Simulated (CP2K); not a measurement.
**AM1 run of C2H7NSi2 (SMILES C1=C[SiH2]N[SiH2]1)**

What is the vertical ionisation energy of C2H7NSi2 at AM1? 

The calculation is run with CP2K 2026.2.

3 further runs of the same task are left out: 1 that didn't finish, 2 set aside as unsound or not needed.

## Step 1: Starting point

C2H7NSi2 has 12 atoms, charge 0, and is taken as a singlet. SMILES: `C1=C[SiH2]N[SiH2]1`. Geometry: relaxed at GFN2-xTB. This is one conformer, not always the lowest.

Bond lengths: C1–C2 1.332 Å, C2–Si3 1.882 Å, Si3–N4 1.734 Å, C1–Si5 1.882 Å, N4–Si5 1.734 Å, C1–H6 1.083 Å, C2–H7 1.083 Å, Si3–H8 1.468 Å, Si3–H9 1.468 Å, N4–H10 1.004 Å, Si5–H11 1.468 Å, Si5–H12 1.468 Å. Some angles: C1–C2–Si3 115.9°, C2–C1–Si5 115.9°, C2–Si3–N4 95.1°, Si3–N4–Si5 118.1°, C1–Si5–N4 95.1°, C1–C2–H7 121.5°, Si3–C2–H7 122.6°, C2–C1–H6 121.5°, Si5–C1–H6 122.6°, C2–Si3–H8 113.6°.

## Step 2: A single-point energy at AM1

File molecule.inp:

```
&FORCE_EVAL
   METHOD QUICKSTEP
   &DFT
      # Quickstep
      &QS
         METHOD AM1
         EPS_DEFAULT 1.0E-10
         &SE
            &COULOMB
               CUTOFF [angstrom] 50
               RC_RANGE [angstrom] 0
            &END COULOMB
            &EXCHANGE
               CUTOFF [angstrom] 50
               RC_RANGE [angstrom] 0
            &END EXCHANGE
         &END SE
      &END QS
      # isolated system
      &POISSON
         PERIODIC NONE
         POISSON_SOLVER ANALYTIC
      &END POISSON
      # SCF settings
      &SCF
         SCF_GUESS ATOMIC
         EPS_SCF 1.0E-07
         MAX_SCF 150
         ADDED_MOS 4
         &DIAGONALIZATION
            ALGORITHM STANDARD
         &END DIAGONALIZATION
         &MIXING
            METHOD DIRECT_P_MIXING
            ALPHA 0.4
         &END MIXING
      &END SCF
      &PRINT
         &MOMENTS
            PERIODIC F
            REFERENCE COM
            MAX_MOMENT 1
         &END MOMENTS
         &MO ON
            ENERGIES T
            OCCUPATION_NUMBERS T
            NDIGITS 6
            &EACH
               QS_SCF 0
            &END EACH
            ADD_LAST NUMERIC
         &END MO
         &HIRSHFELD OFF
         &END HIRSHFELD
      &END PRINT
   &END DFT
   &SUBSYS
      # box in angstrom
      &CELL
         ABC 12.5 10.7 12.6
         PERIODIC NONE
      &END CELL
      &COORD
         C      5.064305     5.855090     6.475835
         C      5.638715     5.965010     7.672125
         Si     7.473115     5.550700     7.743945
         N      7.612005     5.177050     6.055955
         Si     6.189785     5.304890     5.071415
         H      4.012765     6.071190     6.330515
         H      5.076015     6.274650     8.544435
         H      7.778945     4.383790     8.580615
         H      8.319095     6.692260     8.112975
         H      8.487235     4.882560     5.662715
         H      6.354455     6.315300     4.019385
         H      5.815785     4.007740     4.494425
      &END COORD
   &END SUBSYS
&END FORCE_EVAL

&GLOBAL
   PROJECT molecule
   RUN_TYPE ENERGY
   PRINT_LEVEL MEDIUM
&END GLOBAL
```

Started as:

```bash
OMP_NUM_THREADS=1 cp2k.psmp -i molecule.inp -o molecule.out
```

Output:

```text
CP2K| version string:                                       CP2K version 2026.2
 CP2K| Input file name                                              molecule.inp

 GLOBAL| Basis set file name                                           BASIS_SET
 GLOBAL| Potential file name                                           POTENTIAL
 GLOBAL| Coordinate file name                                      __STD_INPUT__
 GLOBAL| Method name                                                        CP2K
 GLOBAL| Project name                                                   molecule
 GLOBAL| Run type                                                         ENERGY
 GLOBAL| FFT library                                                       FFTW3
 GLOBAL| Diagonalization library                                       ScaLAPACK
 GLOBAL| Global print level                                               MEDIUM
 GLOBAL| Total number of message passing processes                             1
 GLOBAL| Number of threads for this process                                    1
 GLOBAL| CPU model name                                                  UNKNOWN

 CELL| Volume [angstrom^3]:                                          1685.250000
 CELL| Vector a [angstrom]:      12.500     0.000     0.000   |a| =    12.500000
 CELL| Vector b [angstrom]:       0.000    10.700     0.000   |b| =    10.700000
 CELL| Vector c [angstrom]:       0.000     0.000    12.600   |c| =    12.600000
 CELL| Angle (b,c), alpha [degree]:                                    90.000000
 CELL| Angle (a,c), beta  [degree]:                                    90.000000
 CELL| Angle (a,b), gamma [degree]:                                    90.000000
 CELL| Numerically orthorhombic:                                             YES
 CELL| Periodicity                                                          NONE

 GENERATE|  Preliminary Number of Bonds generated:                             0
 GENERATE|  Achieved consistency in connectivity generation.

                                   2008 - 2015

 SEMIEMPIRICAL|                             Coulomb Integral cutoff/taper values
 SEMIEMPIRICAL| Cutoff [a.u.]                                             94.486
 SEMIEMPIRICAL| Taper  [a.u.]                                             94.486
 SEMIEMPIRICAL| Range  [a.u.]                                              0.000

 SEMIEMPIRICAL|                            Exchange Integral cutoff/taper values
 SEMIEMPIRICAL| Cutoff [a.u.]                                             94.486
 SEMIEMPIRICAL| Taper  [a.u.]                                             94.486
 SEMIEMPIRICAL| Range  [a.u.]                                              0.000

 ATOMIC KIND INFORMATION

  1. Atomic kind: C                                     Number of atoms:       2

     Orbital Basis Set                                             Carbon_STO-6G

       Number of orbital shell sets:                                           2
       Number of orbital shells:                                               2
       Number of primitive Cartesian functions:                               12
       Number of Cartesian basis functions:                                    4
       Number of spherical basis functions:                                    4
       Norm type:                                                              2

     AE Potential information for                                         Carbon
       Gaussian exponent of the core charge distribution:               3.373250
       Electronic configuration (s p d ...):                       2   2   0   0

  2. Atomic kind: Si                                    Number of atoms:       2

     Orbital Basis Set                                            Silicon_STO-6G

       Number of orbital shell sets:                                           2
       Number of orbital shells:                                               2
       Number of primitive Cartesian functions:                               12
       Number of Cartesian basis functions:                                    4
       Number of spherical basis functions:                                    4
       Norm type:                                                              2

     AE Potential information for                                        Silicon
       Gaussian exponent of the core charge distribution:               1.623245
       Electronic configuration (s p d ...):                       2   2   0   0

  3. Atomic kind: N                                     Number of atoms:       1

     Orbital Basis Set                                           Nitrogen_STO-6G

       Number of orbital shell sets:                                           2
       Number of orbital shells:                                               2
       Number of primitive Cartesian functions:                               12
       Number of Cartesian basis functions:                                    4
       Number of spherical basis functions:                                    4
       Norm type:                                                              2

     AE Potential information for                                       Nitrogen
       Gaussian exponent of the core charge distribution:               3.555556
       Electronic configuration (s p d ...):                       2   3   0   0

  4. Atomic kind: H                                     Number of atoms:       7

     Orbital Basis Set                                           Hydrogen_STO-6G

       Number of orbital shell sets:                                           1
       Number of orbital shells:                                               1
       Number of primitive Cartesian functions:                                6
       Number of Cartesian basis functions:                                    1
       Number of spherical basis functions:                                    1
       Norm type:                                                              2

     AE Potential information for                                       Hydrogen
       Gaussian exponent of the core charge distribution:              12.500000
       Electronic configuration (s p d ...):                       1   0   0   0

 MOLECULE KIND INFORMATION

 All atoms are their own molecule, skipping detailed information

 TOTAL NUMBERS AND MAXIMUM NUMBERS

  Total number of            - Atomic kinds:                                   4
                             - Atoms:                                         12
                             - Shell sets:                                    17
                             - Shells:                                        17
                             - Primitive Cartesian functions:                102
                             - Cartesian basis functions:                     27
                             - Spherical basis functions:                     27

  Maximum angular momentum of the orbital basis functions:                     1

 MODULE QUICKSTEP: ATOMIC COORDINATES IN ANGSTROM

   Atom Kind Element         X             Y             Z       Z(eff)     Mass
      1    1 C     6      5.064305      5.855090      6.475835   4.0000  12.0107
      2    1 C     6      5.638715      5.965010      7.672125   4.0000  12.0107
      3    2 Si   14      7.473115      5.550700      7.743945   4.0000  28.0855
      4    3 N     7      7.612005      5.177050      6.055955   5.0000  14.0067
      5    2 Si   14      6.189785      5.304890      5.071415   4.0000  28.0855
      6    4 H     1      4.012765      6.071190      6.330515   1.0000   1.0079
      7    4 H     1      5.076015      6.274650      8.544435   1.0000   1.0079
      8    4 H     1      7.778945      4.383790      8.580615   1.0000   1.0079
      9    4 H     1      8.319095      6.692260      8.112975   1.0000   1.0079
     10    4 H     1      8.487235      4.882560      5.662715   1.0000   1.0079
     11    4 H     1      6.354455      6.315300      4.019385   1.0000   1.0079
     12    4 H     1      5.815785      4.007740      4.494425   1.0000   1.0079

 SCF PARAMETERS         Density guess:                                    ATOMIC
                        --------------------------------------------------------
                        max_scf:                                             150
                        max_scf_history:                                       0
                        max_diis:                                              4
                        --------------------------------------------------------
                        eps_scf:                                        1.00E-07
                        eps_scf_history:                                0.00E+00
                        eps_diis:                                       1.00E-01
                        eps_eigval:                                     1.00E-05
                        --------------------------------------------------------
                        level_shift [a.u.]:                             0.000000
                        added MOs                                         4    0
                        --------------------------------------------------------
                        Mixing method:                           DIRECT_P_MIXING
                        --------------------------------------------------------
                        No outer SCF

 PW_GRID| Information for grid number                                          1
 PW_GRID| Cutoff [a.u.]                                                      1.0
 PW_GRID| spherical cutoff:                                                   NO
 PW_GRID|   Bounds   1             -6       5                Points:          12
 PW_GRID|   Bounds   2             -4       4                Points:           9
 PW_GRID|   Bounds   3             -6       5                Points:          12
 PW_GRID| Volume element (a.u.^3)   8.775         Volume (a.u.^3)     11372.6309
 PW_GRID| Grid span                                                    FULLSPACE

 POISSON| Solver                                                        ANALYTIC
 POISSON| Periodicity                                                       NONE

 Extrapolation method: initial_guess

 Number of electrons:                                                         28
 Number of occupied orbitals:                                                 14
 Number of molecular orbitals:                                                18

 Number of orbital functions:                                                 27
 Number of independent orbital functions:                                     27

 SCF WAVEFUNCTION OPTIMIZATION

  Step     Update method      Time    Convergence         Total energy    Change
  ------------------------------------------------------------------------------
     1 P_Mix/Diag. 0.40E+00    0.0     0.89245907       -19.6855913863 -1.97E+01
     2 P_Mix/Diag. 0.40E+00    0.0     0.54274222       -21.9463466940 -2.26E+00
     3 P_Mix/Diag. 0.40E+00    0.0     0.32836033       -23.6604008777 -1.71E+00
     4 P_Mix/Diag. 0.40E+00    0.0     0.19844910       -24.8204383550 -1.16E+00
     5 P_Mix/Diag. 0.40E+00    0.0     0.11994083       -25.5648693900 -7.44E-01
     6 P_Mix/Diag. 0.40E+00    0.0     0.07253389       -26.0294033930 -4.65E-01
     7 DIIS/Diag.  0.39E-02    0.0     0.04492048       -26.3147730813 -2.85E-01
     8 DIIS/Diag.  0.23E-03    0.0     0.00102180       -26.7530931988 -4.38E-01
     9 DIIS/Diag.  0.28E-03    0.0     0.00878526       -26.7530928468  3.52E-07
    10 DIIS/Diag.  0.23E-02    0.0     0.00803963       -26.7530002433  9.26E-05
    11 DIIS/Diag.  0.22E-03    0.0     0.00053864       -26.7530935528 -9.33E-05
    12 DIIS/Diag.  0.87E-05    0.0     0.00002755       -26.7530940045 -4.52E-07
    13 DIIS/Diag.  0.45E-05    0.0     0.00001621       -26.7530940062 -1.71E-09
    14 DIIS/Diag.  0.16E-05    0.0     0.00000874       -26.7530940066 -4.24E-10
    15 DIIS/Diag.  0.23E-06    0.0     0.00000099       -26.7530940067 -6.85E-11
    16 DIIS/Diag.  0.62E-07    0.0     0.00000008       -26.7530940067 -1.21E-12

  *** SCF run converged in    16 steps ***

  Core-core repulsion energy [eV]:                           1899.08503320125510
  Core Hamiltonian energy [eV]:                             -1117.52150889478776
  Two-electron integral energy [eV]:                        -3019.10446934636593
  Electronic energy [eV]:                                   -2627.07374356797118

  Total energy [eV]:                                         -727.98871036671562

  Atomic reference energy [eV]:                               726.75489419621636
  Heat of formation [kcal/mol]:                               -28.45247906985429

 MO| EIGENVALUES AND OCCUPATION NUMBERS
 MO|
 MO|  Index      Eigenvalue [a.u.]        Eigenvalue [eV]             Occupation
 MO|      1              -1.229259             -33.449843               2.000000
 MO|      2              -1.140897             -31.045386               2.000000
 MO|      3              -0.773988             -21.061290               2.000000
 MO|      4              -0.634888             -17.276191               2.000000
 MO|      5              -0.591097             -16.084556               2.000000
 MO|      6              -0.546815             -14.879598               2.000000
 MO|      7              -0.521892             -14.201409               2.000000
 MO|      8              -0.510043             -13.878987               2.000000
 MO|      9              -0.459333             -12.499088               2.000000
 MO|     10              -0.449801             -12.239716               2.000000
 MO|     11              -0.441061             -12.001873               2.000000
 MO|     12              -0.390153             -10.616612               2.000000
 MO|     13              -0.384263             -10.456315               2.000000
 MO|     14              -0.346629              -9.432265               2.000000
 MO|     15               0.031556               0.858688               0.000000
 MO|     16               0.038764               1.054809               0.000000
 MO|     17               0.057439               1.562990               0.000000
 MO|     18               0.066003               1.796028               0.000000
 MO| Sum:                                                              28.000000
 MO| E(Fermi):           -0.346629 a.u.         -9.432265 eV
 MO| Band gap:            0.378186 a.u.         10.290953 eV

 POPULATION ANALYSIS

  # Atom   Element   Kind        Atomic population                    Net charge
       1      C         1                 4.419977                     -0.419977
       2      C         1                 4.419981                     -0.419981
       3      Si        2                 2.908307                      1.091693
       5      Si        2                 2.908298                      1.091702
       4      N         3                 5.868170                     -0.868170
       6      H         4                 0.881458                      0.118542
       7      H         4                 0.881456                      0.118544
       8      H         4                 1.225194                     -0.225194
       9      H         4                 1.224725                     -0.224725
      10      H         4                 0.812545                      0.187455
      11      H         4                 1.224708                     -0.224708
      12      H         4                 1.225180                     -0.225180
 # Total charge                          28.000000                      0.000000

 SE_DIPOLE| Dipole type                                             non-periodic
 SE_DIPOLE| Moment [a.u.]          -0.12305184       0.04739688       0.05508120
 SE_DIPOLE| Moment [Debye]         -0.31276656       0.12047085       0.14000244
 SE_DIPOLE| Derivative [a.u.]       0.00000000       0.00000000       0.00000000

 ENERGY| Total FORCE_EVAL ( QS ) energy [hartree]            -26.753094006695086

 MEMORY| Estimated peak process memory [MiB]                                 138

 -------------------------------------------------------------------------------
 ----                             MULTIGRID INFO                            ----
 -------------------------------------------------------------------------------
 total grid count     :          1806              cutoff [a.u.]            1.00

 -------------------------------------------------------------------------------
 -                                                                             -
 -                                T I M I N G                                  -
 -                                                                             -
 -------------------------------------------------------------------------------
 SUBROUTINE                       CALLS  ASD         SELF TIME        TOTAL TIME
                                MAXIMUM       AVERAGE  MAXIMUM  AVERAGE  MAXIMUM
 CP2K                                 1  1.0    0.004    0.004    0.047    0.047
 qs_energies                          1  2.0    0.000    0.000    0.037    0.037
 scf_env_do_scf                       1  3.0    0.000    0.000    0.035    0.035
 scf_env_do_scf_inner_loop           16  4.0    0.001    0.001    0.035    0.035
 qs_scf_new_mos                      16  5.0    0.000    0.000    0.023    0.023
 calculate_dm_sparse                 16  6.0    0.000    0.000    0.014    0.014
 cp_dbcsr_plus_fm_fm_t               16  7.0    0.000    0.000    0.014    0.014
 dbcsr_multiply_generic              16  8.0    0.001    0.001    0.010    0.010
 qs_ks_update_qs_env                 16  5.0    0.000    0.000    0.008    0.008
 rebuild_ks_matrix                   16  6.0    0.000    0.000    0.008    0.008
 build_se_fock_matrix                16  7.0    0.000    0.000    0.008    0.008
 build_fock_matrix_coulomb           16  8.0    0.002    0.002    0.006    0.006
 qs_init_subsys                       1  2.0    0.001    0.001    0.005    0.005
 make_m2s                            32  9.0    0.000    0.000    0.005    0.005
 dbcsr_complete_redistribute         48  8.3    0.002    0.002    0.003    0.003
 -------------------------------------------------------------------------------

 -------------------------------------------------------------------------------
```

Run time: 0.45 s. Hardware: 1 thread of Arm Neoverse N1, shared host; peak memory 0.14 GiB.

(Continued in part 2 of 2.)
